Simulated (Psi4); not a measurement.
**UTPSS/def2-TZVP (Coulomb fitting set, sweep point 1) run of OSe (Selenium monoxide)**

What is the vertical electron affinity of OSe (Selenium monoxide) at UTPSS/def2-TZVP (Coulomb fitting set, sweep point 1)? The job is set up through a Python script.

Program for the calculation: Psi4 1.11.

**1. The system as given**

The species is OSe (2 atoms), typed as a triplet with charge 0. As SMILES, `O=[Se]`. The shape comes from GFN2-xTB, which is rough for such elements, and wasn't checked as a minimum.

Bond lengths: O1–Se2 1.604 Å.

**2. A single-point energy at UTPSS/def2-TZVP (Coulomb fitting set, sweep point 1)**

Contents of run.py:

```python
import psi4

psi4.set_memory('1600 MB')
psi4.set_num_threads(1)
psi4.core.set_output_file('ose.out', False)

molecule = psi4.geometry("""
0 3
O      0.000000     0.000000     0.000000
Se     0.000000     0.000000     1.604210
units angstrom
symmetry c1
""")

psi4.set_options({
    'basis': 'def2-TZVP',
    'reference': 'uks',
    'puream': True,
    'scf_type': 'df',
    'dft_radial_points': 99,
    'dft_spherical_points': 590,
    'df_basis_scf': 'def2-universal-jfit',
    'maxiter': 150,
})

e = psi4.energy('tpss')
print(f'total energy {e:.8f} hartree = {e * 27.211386:.5f} eV')
```

Launch:

```bash
$ python run.py
```

ose.out:

```text
=> Loading Basis Set <=

    Name: DEF2-TZVP
    Role: ORBITAL
    Keyword: BASIS

         ---------------------------------------------------------
                                   SCF
                              UKS Reference
                        1 Threads,   1525 MiB Core
         ---------------------------------------------------------

  ==> Geometry <==

    Molecular point group: c1
    Full point group: C_inf_v

    Geometry (in Angstrom), charge = 0, multiplicity = 3:

       Center              X                  Y                   Z               Mass
    ------------   -----------------  -----------------  -----------------  -----------------
         O            0.000000000000     0.000000000000    -1.336679839471    15.994914619570
         SE           0.000000000000     0.000000000000     0.267530160529    79.916521800000

  Running in c1 symmetry.

[... 134 lines left out ...]
   @DF-UKS iter   1: -2476.01413179010206   -1.80949e+00   2.66548e-02 ADIIS/DIIS
[... 3 lines left out ...]
   @DF-UKS iter   5: -2476.69669201222223   -1.79723e-02   5.76376e-04 ADIIS/DIIS
[... 3 lines left out ...]
   @DF-UKS iter   9: -2476.69773357804434   -2.75636e-08   2.70826e-06 DIIS
[... 11 lines left out ...]
   @S^2 Expected:                2.000000000E+00
[... 44 lines left out ...]
    Final Occupation by Irrep:
[... 12 lines left out ...]
    Two-Electron Energy =                1153.2950051634395550
[... 3 lines left out ...]
    Total Energy =                      -2476.6977336017107518
[... 1 line left out ...]
  UHF NO Occupations:
  HONO-2 :   20  A 1.9991002
  HONO-1 :   21  A 1.0000000
  HONO-0 :   22  A 1.0000000
  LUNO+0 :   23  A 0.0008998
  LUNO+1 :   24  A 0.0008998
  LUNO+2 :   25  A 0.0005729
  LUNO+3 :   26  A 0.0002152

Computation Completed

Properties will be evaluated at   0.000000,   0.000000,   0.000000 [a0]

Properties computed using the SCF density matrix

 Multipole Moments:

 ------------------------------------------------------------------------------------
     Multipole            Electronic (a.u.)      Nuclear  (a.u.)        Total (a.u.)
 ------------------------------------------------------------------------------------

 L = 1.  Multiply by 2.5417464519 to convert [e a0] to [Debye]
 Dipole X            :          0.0000000            0.0000000            0.0000000
 Dipole Y            :         -0.0000000            0.0000000           -0.0000000
 Dipole Z            :          3.7547860           -3.0186736            0.7361124
 Magnitude           :                                                    0.7361124

 ------------------------------------------------------------------------------------

	total time  =         17 seconds =       0.28 minutes
```

Standard output:

```text
total energy -2476.69773360 hartree = -67394.37803 eV
```

It took 19 s on 1 thread of Intel Xeon Platinum 8259CL at 2.50GHz (Skylake/Cascade Lake), shared host; peak memory 0.77 GiB.

**3. The doublet anion, same level**

Contents of job.py:

```python
import psi4

psi4.set_memory('1600 MB')
psi4.set_num_threads(1)
psi4.set_output_file('psi4.out', False)

molecule = psi4.geometry("""
-1 2
O      0.000000     0.000000     0.000000
Se     0.000000     0.000000     1.604210
symmetry c1
""")

psi4.set_options({
    'basis': 'def2-TZVP',
    'reference': 'uks',
    'puream': True,
    'scf_type': 'df',
    'dft_radial_points': 99,
    'dft_spherical_points': 590,
    'df_basis_scf': 'def2-universal-jfit',
    'maxiter': 150,
})

e, wfn = psi4.energy("tpss", molecule=molecule, return_wfn=True)
print(f'total energy {e:.8f} hartree = {e * 27.211386:.5f} eV')
```

Launch:

```bash
$ python job.py
```

psi4.out:

```text
Psi4 1.11 release

   => Loading Basis Set <=

    Name: DEF2-TZVP
    Role: ORBITAL
    Keyword: BASIS

         ---------------------------------------------------------
                                   SCF
                              UKS Reference
                        1 Threads,   1525 MiB Core
         ---------------------------------------------------------

  ==> Geometry <==

    Molecular point group: c1
    Full point group: C_inf_v

    Geometry (in Angstrom), charge = -1, multiplicity = 2:

       Center              X                  Y                   Z               Mass
    ------------   -----------------  -----------------  -----------------  -----------------
         O            0.000000000000     0.000000000000    -1.336679839471    15.994914619570
         SE           0.000000000000     0.000000000000     0.267530160529    79.916521800000

[... 136 lines left out ...]
   @DF-UKS iter   1: -2475.79515814137221   -1.59052e+00   2.84802e-02 ADIIS/DIIS
[... 3 lines left out ...]
   @DF-UKS iter   5: -2476.72292437606347   -4.24856e-02   1.01040e-03 ADIIS/DIIS
[... 3 lines left out ...]
   @DF-UKS iter   9: -2476.72641573674719   -5.15643e-08   3.56828e-06 DIIS
[... 11 lines left out ...]
   @S^2 Expected:                7.500000000E-01
[... 45 lines left out ...]
    Final Occupation by Irrep:
[... 12 lines left out ...]
    Two-Electron Energy =                1166.3223530604027474
[... 3 lines left out ...]
    Total Energy =                      -2476.7264157780473397
[... 1 line left out ...]
  UHF NO Occupations:
  HONO-2 :   20  A 1.9995289
  HONO-1 :   21  A 1.9991771
  HONO-0 :   22  A 1.0000000
  LUNO+0 :   23  A 0.0008229
  LUNO+1 :   24  A 0.0004711
  LUNO+2 :   25  A 0.0001234
  LUNO+3 :   26  A 0.0000555

Computation Completed

Properties will be evaluated at   0.000000,   0.000000,   0.000000 [a0]

Properties computed using the SCF density matrix

 Multipole Moments:

 ------------------------------------------------------------------------------------
     Multipole            Electronic (a.u.)      Nuclear  (a.u.)        Total (a.u.)
 ------------------------------------------------------------------------------------

 L = 1.  Multiply by 2.5417464519 to convert [e a0] to [Debye]
 Dipole X            :         -0.0000000            0.0000000           -0.0000000
 Dipole Y            :          0.0000000            0.0000000            0.0000000
 Dipole Z            :          3.7047881           -3.0186736            0.6861145
 Magnitude           :                                                    0.6861145

 ------------------------------------------------------------------------------------

	total time  =         18 seconds =       0.30 minutes
```

The script printed:

```text
total energy -2476.72641578 hartree = -67395.15852 eV
```

It took 20 s on 1 thread of Intel Xeon Platinum 8259CL at 2.50GHz (Skylake/Cascade Lake), shared host; peak memory 0.76 GiB.

**4. Results**

Level: UTPSS/def2-TZVP (Coulomb fitting set, sweep point 1).

| quantity | value |
| --- | --- |
| triplet OSe: total energy | -2476.69773 Eh |
| triplet OSe: dipole moment | 1.87 D |
| triplet OSe: HOMO energy (highest over α and β) | -6.03 eV |
| triplet OSe: LUMO energy (lowest over α and β) | -4.27 eV |
| triplet OSe: ⟨S²⟩ | 2.005 |
| doublet anion: total energy | -2476.72642 Eh |
| doublet anion: HOMO energy (highest over α and β) | 2.66 eV |
| doublet anion: LUMO energy (lowest over α and β) | 3.03 eV |
| doublet anion: ⟨S²⟩ | 0.753 |
| vertical electron affinity (to the doublet anion) | 0.780 eV |

At fixed nuclei the extra electron is bound by 0.78 eV (18.0 kcal/mol). The basis has no diffuse functions, so the error can pass this value. The HOMO of this anion lies above zero, so its frontier levels hang on the basis. The HOMO (doublet anion) lies at positive energy, 2.66 eV, as semi-local functionals often give for anions: either the electron is unbound or self-interaction and a compact basis push the level up; values depend on the basis.
